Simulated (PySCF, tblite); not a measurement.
# C5H6BF3S: geometry, infrared bands and NMR shifts

What infrared bands and NMR shifts should C5H6BF3S (`C=C(C)BSC(F)=C(F)F`) show?

Programs: tblite 0.8.0 and PySCF 2.14.0, with density-fitted response routines of our own. Each step states its level of theory. These are calculated values for one molecule in the gas phase, unless marked as measured. Atoms are numbered from 0 throughout.

## Step 1: The starting structure

16 atoms, charge 0, multiplicity 1; geometry from: force field or distance geometry start.

Bonds of the start (Å): C0–C1 1.34, C1–C2 1.49, C1–B3 1.58, B3–S4 1.87, S4–C5 1.79, C5–F6 1.36, C5–C7 1.35, C7–F8 1.37, C7–F9 1.35, C0–H10 1.08, C0–H11 1.09, C2–H12 1.13, C2–H13 1.12, C2–H14 1.11, B3–H15 1.20.

## Step 2: Optimising the geometry with GFN2-xTB

Job settings and geometry (Å):

```
{"job": {"kind": "relax", "xc": "GFN2-xTB", "basis": "xTB"}, "charge": 0, "multiplicity": 1}
C     -1.744700     0.118200     1.738800
C     -1.309600     0.026000     0.470500
C     -1.756400     0.990900    -0.568600
B     -0.231500    -1.070000     0.113700
S      0.520000    -1.201300    -1.598300
C      1.874500    -0.099900    -1.197500
F      1.724400     1.242200    -1.375800
C      3.047200    -0.574600    -0.737000
F      3.224800    -1.918700    -0.565900
F      4.054900     0.269300    -0.441400
H     -1.415300    -0.560200     2.514600
H     -2.474400     0.884200     2.019500
H     -2.709100     1.508700    -0.259500
H     -1.960600     0.462300    -1.529000
H     -0.982600     1.768500    -0.736900
H      0.130600    -1.836700     0.963200
```

On the command line:

```console
OMP_NUM_THREADS=1 python probes_run.py task.json out
```

One launch serves the whole session: the jobs run in the order shown.

Standard output:

```text
step      E/eV     max force
  0    -880.43837    1.900
  1    -880.58651    1.148
  2    -880.65656    0.629
  3    -880.67580    0.520
  4    -880.68948    0.375
  5    -880.69626    0.253
  6    -880.70156    0.159
  7    -880.70348    0.158
  8    -880.70533    0.152
  9    -880.70744    0.124
 10    -880.70903    0.089
 11    -880.71008    0.101
 12    -880.71118    0.123
 13    -880.71261    0.123
 14    -880.71439    0.133
 15    -880.71643    0.117
 16    -880.71860    0.132
 17    -880.72054    0.141
 18    -880.72195    0.105
 19    -880.72303    0.098
 20    -880.72428    0.103
 21    -880.72646    0.180
 22    -880.73035    0.270
 23    -880.73600    0.293
 24    -880.74252    0.201
 25    -880.74819    0.149
 26    -880.75208    0.137
 27    -880.75550    0.188
 28    -880.75888    0.180
 29    -880.76172    0.126
 30    -880.76413    0.159
 31    -880.76672    0.243
 32    -880.76991    0.180
 33    -880.77572    0.135
 34    -880.77813    0.145
 35    -880.78338    0.167
 36    -880.78884    0.217
 37    -880.79864    0.292
 38    -880.81260    0.377
 39    -880.82857    0.345
 40    -880.84861    0.396
 41    -880.86898    0.403
 42    -880.91062    0.609
 43    -880.93680    0.749
 44    -880.96600    0.779
 45    -881.01251    0.406
 46    -881.05232    0.349
 47    -881.06872    0.331
 48    -881.08020    0.418
 49    -881.09297    0.334
 50    -881.10693    0.244
 51    -881.12107    0.263
 52    -881.12911    0.211
 53    -881.13604    0.179
 54    -881.14231    0.209
 55    -881.15004    0.198
 56    -881.15851    0.191
 57    -881.16486    0.164
 58    -881.16857    0.131
 59    -881.17099    0.138
 60    -881.17282    0.135
 61    -881.17452    0.113
 62    -881.17607    0.092
 63    -881.17748    0.082
 64    -881.17886    0.107
 65    -881.18060    0.098
 66    -881.18287    0.137
 67    -881.18552    0.134
 68    -881.18886    0.169
 69    -881.19259    0.202
 70    -881.19626    0.116
 71    -881.19854    0.117
 72    -881.19996    0.103
 73    -881.20107    0.088
 74    -881.20305    0.090
 75    -881.20573    0.149
 76    -881.20899    0.159
 77    -881.21219    0.158
 78    -881.21465    0.117
 79    -881.21577    0.218
 80    -881.21761    0.120
 81    -881.21904    0.097
 82    -881.22019    0.057
 83    -881.22071    0.070
 84    -881.22135    0.070
 85    -881.22216    0.062
 86    -881.22305    0.073
 87    -881.22410    0.091
 88    -881.22567    0.111
 89    -881.22807    0.137
 90    -881.23075    0.171
 91    -881.23301    0.117
 92    -881.23491    0.105
 93    -881.23716    0.122
 94    -881.24030    0.121
 95    -881.24375    0.169
 96    -881.24497    0.187
 97    -881.24827    0.119
 98    -881.24972    0.101
 99    -881.25210    0.084
100    -881.25358    0.106
101    -881.25504    0.090
102    -881.25617    0.104
103    -881.25707    0.053
104    -881.25781    0.065
105    -881.25834    0.054
106    -881.25887    0.051
107    -881.25914    0.034
108    -881.25932    0.028
109    -881.25943    0.022
110    -881.25953    0.026
111    -881.25965    0.028
112    -881.25984    0.028
113    -881.26002    0.027
114    -881.26013    0.023
115    -881.26020    0.022
116    -881.26027    0.022
117    -881.26034    0.026
118    -881.26041    0.020
119    -881.26048    0.020
120    -881.26055    0.020
121    -881.26067    0.030
122    -881.26085    0.034
123    -881.26106    0.032
124    -881.26122    0.029
125    -881.26135    0.024
126    -881.26151    0.029
127    -881.26175    0.034
128    -881.26207    0.034
129    -881.26235    0.027
130    -881.26250    0.073
131    -881.26265    0.038
132    -881.26286    0.035
133    -881.26328    0.043
134    -881.26360    0.045
135    -881.26394    0.044
136    -881.26419    0.041
137    -881.26439    0.027
138    -881.26457    0.028
139    -881.26479    0.025
140    -881.26495    0.031
141    -881.26510    0.027
142    -881.26522    0.028
143    -881.26535    0.023
144    -881.26550    0.024
145    -881.26569    0.031
146    -881.26597    0.038
147    -881.26639    0.058
148    -881.26696    0.082
149    -881.26768    0.091
150    -881.26878    0.106
151    -881.26869    0.158
152    -881.27117    0.113
153    -881.27256    0.132
154    -881.27558    0.106
155    -881.27762    0.244
156    -881.27863    0.196
157    -881.28073    0.083
158    -881.28214    0.104
159    -881.28326    0.108
160    -881.28461    0.157
161    -881.28500    0.061
162    -881.28531    0.040
163    -881.28543    0.056
164    -881.28561    0.058
165    -881.28582    0.027
166    -881.28592    0.022
167    -881.28602    0.022
168    -881.28609    0.022
169    -881.28618    0.021
170    -881.28631    0.023
171    -881.28642    0.024
172    -881.28657    0.032
173    -881.28673    0.033
174    -881.28693    0.036
175    -881.28711    0.027
176    -881.28728    0.043
177    -881.28744    0.044
178    -881.28770    0.052
179    -881.28820    0.052
180    -881.28897    0.066
181    -881.29006    0.095
182    -881.29129    0.133
183    -881.29295    0.133
184    -881.29424    0.095
185    -881.29535    0.178
186    -881.29591    0.095
187    -881.29660    0.064
188    -881.29721    0.090
189    -881.29794    0.096
190    -881.29883    0.100
191    -881.29932    0.105
192    -881.29995    0.097
193    -881.30062    0.068
194    -881.30097    0.127
195    -881.30149    0.075
196    -881.30190    0.047
197    -881.30238    0.079
198    -881.30283    0.077
199    -881.30340    0.068
200    -881.30387    0.065
201    -881.30402    0.065
202    -881.30404    0.163
203    -881.30444    0.044
204    -881.30452    0.020
205    -881.30466    0.050
206    -881.30475    0.046
207    -881.30487    0.034
208    -881.30496    0.024
209    -881.30512    0.045
210    -881.30522    0.029
211    -881.30526    0.040
212    -881.30529    0.060
213    -881.30536    0.017
214    -881.30540    0.016
215    -881.30547    0.024
216    -881.30553    0.023
217    -881.30559    0.019
218    -881.30563    0.015
219    -881.30568    0.015
220    -881.30571    0.025
221    -881.30573    0.022
222    -881.30575    0.014
223    -881.30577    0.010
224    -881.30579    0.013
225    -881.30581    0.013
226    -881.30583    0.007
```

Step by step: (not every step is listed)

```csv
step,energy from step 0 (eV),largest force (eV/Å)
0,0.0000,1.9003
1,-0.1481,1.1478
2,-0.2182,0.6295
3,-0.2374,0.5200
4,-0.2511,0.3751
5,-0.2579,0.2530
6,-0.2632,0.1593
7,-0.2651,0.1580
8,-0.2670,0.1523
29,-0.3234,0.1260
50,-0.6686,0.2441
71,-0.7602,0.1168
92,-0.7965,0.1055
113,-0.8217,0.0269
134,-0.8252,0.0447
155,-0.8392,0.2442
176,-0.8489,0.0428
197,-0.8640,0.0790
218,-0.8673,0.0153
221,-0.8674,0.0217
222,-0.8674,0.0142
223,-0.8674,0.0103
224,-0.8674,0.0132
225,-0.8674,0.0134
226,-0.8675,0.0073
```

Distances of close pairs at the start and the end, largest changes first:

```csv
bond,before (Å),after (Å),change (Å)
B3–S4,1.874,1.785,-0.089
C7–F8,1.367,1.324,-0.042
C2–H12,1.128,1.087,-0.040
B3–H15,1.200,1.166,-0.035
C1–B3,1.578,1.547,-0.031
S4–C5,1.791,1.765,-0.026
C2–H13,1.115,1.089,-0.026
C5–F6,1.362,1.341,-0.022
```

The next job starts from the end point, and lists it.

## Step 3: Vibrational analysis with GFN2-xTB

Job settings and geometry (Å):

```
{"job": {"kind": "ir", "xc": "GFN2-xTB", "basis": "xTB"}, "charge": 0, "multiplicity": 1}
C     -2.110942     0.511493     1.788811
C     -1.487336     0.357832     0.614697
C     -2.273096     0.434035    -0.666299
B      0.037266     0.100321     0.563194
S      0.799877    -0.109604    -1.037272
C      2.505969    -0.353897    -0.656138
F      2.979222     0.138414     0.497558
C      3.348066    -0.967966    -1.486176
F      2.985622    -1.497076    -2.644580
F      4.644485    -1.143536    -1.268117
H     -1.576546     0.461821     2.722358
H     -3.173074     0.691547     1.857158
H     -3.327920     0.618743    -0.477009
H     -2.171682    -0.496724    -1.223221
H     -1.883611     1.232288    -1.296662
H      0.696101     0.031254     1.522197
```

Standard output:

```text
mode    cm-1     km/mol
  1      15.7      0.10
  2      46.2      0.02
  3      71.2      0.34
  4      86.3      0.65
  5     131.7      0.55
  6     153.3      0.45
  7     156.2      1.85
  8     186.4      1.31
  9     286.0      3.15
 10     346.3      2.68
 11     372.3     17.97
 12     416.3      3.71
 13     425.5      6.70
 14     434.9      6.18
 15     459.5      0.66
 16     467.8      1.97
 17     637.6     10.45
 18     651.9      2.38
 19     705.5     63.04
 20     761.9     31.62
 21     865.8     41.98
 22     921.1     25.67
 23     966.5     29.44
 24     974.5    272.41
 25    1032.2     27.58
 26    1038.8      0.84
 27    1070.0    114.03
 28    1137.5    141.19
 29    1211.6    222.88
 30    1267.0     42.70
 31    1398.1      5.45
 32    1413.5      6.52
 33    1476.0     10.73
 34    1482.9      5.60
 35    1638.0     48.01
 36    1733.1    134.85
 37    2689.1     53.58
 38    3008.8     20.43
 39    3023.0     20.50
 40    3037.2     29.23
 41    3081.5     27.43
 42    3121.6     28.73
```

The strongest bands and the atoms that carry them (share of the mass-weighted mode):

```csv
cm⁻¹,km/mol,atoms
706,63.0,"H15 43 %, B3 29 %, H11 12 %, H10 12 %"
974,272.4,"C5 47 %, F9 22 %, F8 11 %"
1070,114.0,"H15 57 %, B3 30 %"
1138,141.2,"C5 59 %, F6 25 %, C7 11 %"
1212,222.9,"C7 70 %, F8 16 %, F9 11 %"
1638,48.0,"C1 49 %, C0 41 %"
1733,134.8,"C7 55 %, C5 41 %"
2689,53.6,H15 92 %
```

## Step 4: NMR shieldings: PBE0/pcSseg-1

Settings changed since step 3:

```diff
@@ -1,2 +1,2 @@
-{"job": {"kind": "ir", "xc": "GFN2-xTB", "basis": "xTB"}, "charge": 0, "multiplicity": 1}
+{"job": {"kind": "nmr", "xc": "PBE0", "basis": "pcSseg-1"}, "charge": 0, "multiplicity": 1}
 C     -2.110942     0.511493     1.788811
```

With the program's defaults for keys left out, this is: GIAO PBE0/pcSseg-1 NMR shielding, non-relativistic, gas phase.

Standard output:

```text
coarse grid: 15120 points
cycle   1  E = -915.7076150154  dE =  1.497e+00  |g| = 7.984e-01  |ddm| = 3.740e+00
cycle   2  E = -915.5446278766  dE =  1.630e-01  |g| = 1.258e+00  |ddm| = 1.378e+00
cycle   3  E = -915.8297728495  dE = -2.851e-01  |g| = 9.184e-02  |ddm| = 9.053e-01
cycle   4  E = -915.8308817762  dE = -1.109e-03  |g| = 5.203e-02  |ddm| = 9.661e-02
cycle   5  E = -915.8314184587  dE = -5.367e-04  |g| = 1.273e-02  |ddm| = 4.445e-02
cycle   6  E = -915.8314475755  dE = -2.912e-05  |g| = 5.763e-03  |ddm| = 1.328e-02
cycle   7  E = -915.8314559236  dE = -8.348e-06  |g| = 9.842e-04  |ddm| = 5.431e-03
final grid: 146040 points
cycle   8  E = -915.9101628901  dE = -4.870e-05  |g| = 9.242e-03  |ddm| = 3.085e-02
cycle   9  E = -915.9101499751  dE =  1.292e-05  |g| = 1.205e-02  |ddm| = 1.831e-02
cycle  10  E = -915.9101839422  dE = -3.397e-05  |g| = 1.180e-03  |ddm| = 1.059e-02
cycle  11  E = -915.9101841880  dE = -2.458e-07  |g| = 3.863e-04  |ddm| = 1.082e-03
cycle  12  E = -915.9101842241  dE = -3.613e-08  |g| = 1.310e-04  |ddm| = 4.640e-04
cycle  13  E = -915.9101842283  dE = -4.139e-09  |g| = 3.549e-05  |ddm| = 1.341e-04
cycle  14  E = -915.9101842285  dE = -2.742e-10  |g| = 8.977e-06  |ddm| = 3.506e-05
converged SCF energy = -915.9101842285

GIAO shielding tensors (ppm)
atom      isotropic    diamagn.    paramagn.     s11        s22        s33       span
  0 C       35.442     252.020    -216.578    -73.338     40.712    138.951    212.289
  1 C       31.585     261.176    -229.591    -86.814     -1.922    183.492    270.306
  2 C      161.512     247.888     -86.375    146.046    153.287    185.204     39.158
  3 B       43.330     194.132    -150.802     -5.183     17.545    117.628    122.811
  4 S      379.291    1060.055    -680.764    203.437    448.001    486.436    282.998
  5 C       50.394     255.689    -205.295     12.227     62.247     76.709     64.482
  6 F      345.854     473.054    -127.201    275.027    374.695    387.839    112.812
  7 C       19.900     250.659    -230.759    -41.461     44.549     56.612     98.074
  8 F      288.483     474.309    -185.826    256.823    293.524    315.101     58.278
  9 F      266.182     466.817    -200.635    231.628    280.166    286.753     55.125
 10 H       25.420      31.205      -5.785     22.209     24.412     29.639      7.430
 11 H       25.060      29.904      -4.844     21.639     24.699     28.843      7.204
 12 H       29.774      29.590       0.184     25.748     28.496     35.078      9.330
 13 H       29.482      30.433      -0.951     25.086     29.803     33.557      8.472
 14 H       29.460      30.202      -0.741     25.121     29.777     33.483      8.362
 15 H       24.698      31.939      -7.241     20.249     23.610     30.235      9.987
```

It took 92 s on 1 thread of Intel Xeon at 2.50GHz, shared host; peak memory 0.92 GiB.

Shifts follow as δ = σ(reference) − σ, with reference shieldings (ppm) from runs at the same level and on the same kind of geometry: ¹H TMS 31.72, ¹³C TMS 186.9, ¹⁹F CFCl3 170.9, ¹¹B BF3·OEt2 100.1, ³³S CS2 504. The references are single molecules in the gas phase, so shifts against H2O, NH3, PH3, H3PO4 or CFCl3 are not on the usual liquid scales and can be off by tens of ppm. Atoms listed in one row are averaged.

```csv
atoms,environment,σ (ppm),δ (ppm),δ scaled to CDCl3
C7,fully substituted alkene carbon,19.9,167.0,161.1
C1,fully substituted alkene carbon,31.6,155.3,149.7
C0,terminal =CH2 carbon,35.4,151.5,145.9
C5,fully substituted alkene carbon,50.4,136.5,126.9
C2,allylic methyl carbon,161.5,25.4,22.9
H15,"hydrogen on a boron bonded to C, S",24.70,7.02,–
H11,hydrogen on a terminal =CH2 carbon,25.06,6.66,6.38
H10,hydrogen on a terminal =CH2 carbon,25.42,6.30,6.04
"H12, H13, H14",hydrogen on an allylic methyl carbon,29.57,2.14,2.13
B3,"boron bonded to C, S, H",43.3,56.7,–
S4,"sulfur bonded to C, B",379,124,–
F9,vinylic fluorine,266.2,-95.2,–
F8,vinylic fluorine,288.5,-117.5,–
F6,vinylic fluorine,345.9,-174.9,–
```

The scaled column applies a straight-line fit of computed shieldings to shifts measured in CDCl3, with any fitted terms for Cl, Br or S neighbours, and one for carbons that bear F (root-mean-square error 0.16 ppm for H, 1.9 ppm for C).

The run also stored atomic charges by several schemes (e):

```csv
atoms,Mulliken,IAO,Hirshfeld,ESP fit
C0,-0.08,-0.25,-0.06,-0.51
C1,-0.57,-0.10,-0.06,0.23
C2,-0.19,-0.42,-0.12,-0.49
B3,0.37,-0.08,0.08,0.11
S4,-0.07,0.19,0.03,-0.17
C5,0.01,0.07,0.02,0.05
F6,-0.25,-0.24,-0.06,-0.11
C7,0.58,0.51,0.14,0.34
F8,-0.23,-0.23,-0.06,-0.12
F9,-0.23,-0.23,-0.06,-0.13
```

Mayer bond orders: C0–C1 1.93, C1–C2 1.06, C1–B3 0.97, B3–S4 1.11, S4–C5 1.01, C5–F6 0.95, C5–C7 1.69, C7–F8 1.03, C7–F9 1.03.

## Step 5: What came out

| quantity | value |
| --- | --- |
| strongest single infrared mode (GFN2-xTB) | 974 cm⁻¹, 272 km/mol |
| zero-point energy (GFN2-xTB) | 63.5 kcal/mol |
| ¹³C shifts against TMS (PBE0/pcSseg-1) | 167.0, 155.3, 151.5, 136.5, 25.4 ppm |
| ¹H shifts against TMS (PBE0/pcSseg-1, means over atoms taken as alike) | 7.02, 6.66, 6.30, 2.14 ppm |
| ¹¹B shifts against BF3·OEt2 (PBE0/pcSseg-1) | 56.7 ppm |
| ³³S shifts against CS2 (PBE0/pcSseg-1) | 124 ppm |
| ¹⁹F shifts against CFCl3 (PBE0/pcSseg-1) | -95.2, -117.5, -174.9 ppm |

In words: Relaxing lowered the energy by 0.867 eV in 226 steps; the close pair that moved most is B3–S4, from 1.874 to 1.785 Å. All 42 modes are real, so the xTB geometry is a minimum. The strongest single mode, at 974 cm⁻¹, is carried by C5, F9, F8. GFN2-xTB is a fitted tight-binding method: band positions and strengths are rough. Its intensities can rank the bands wrongly.
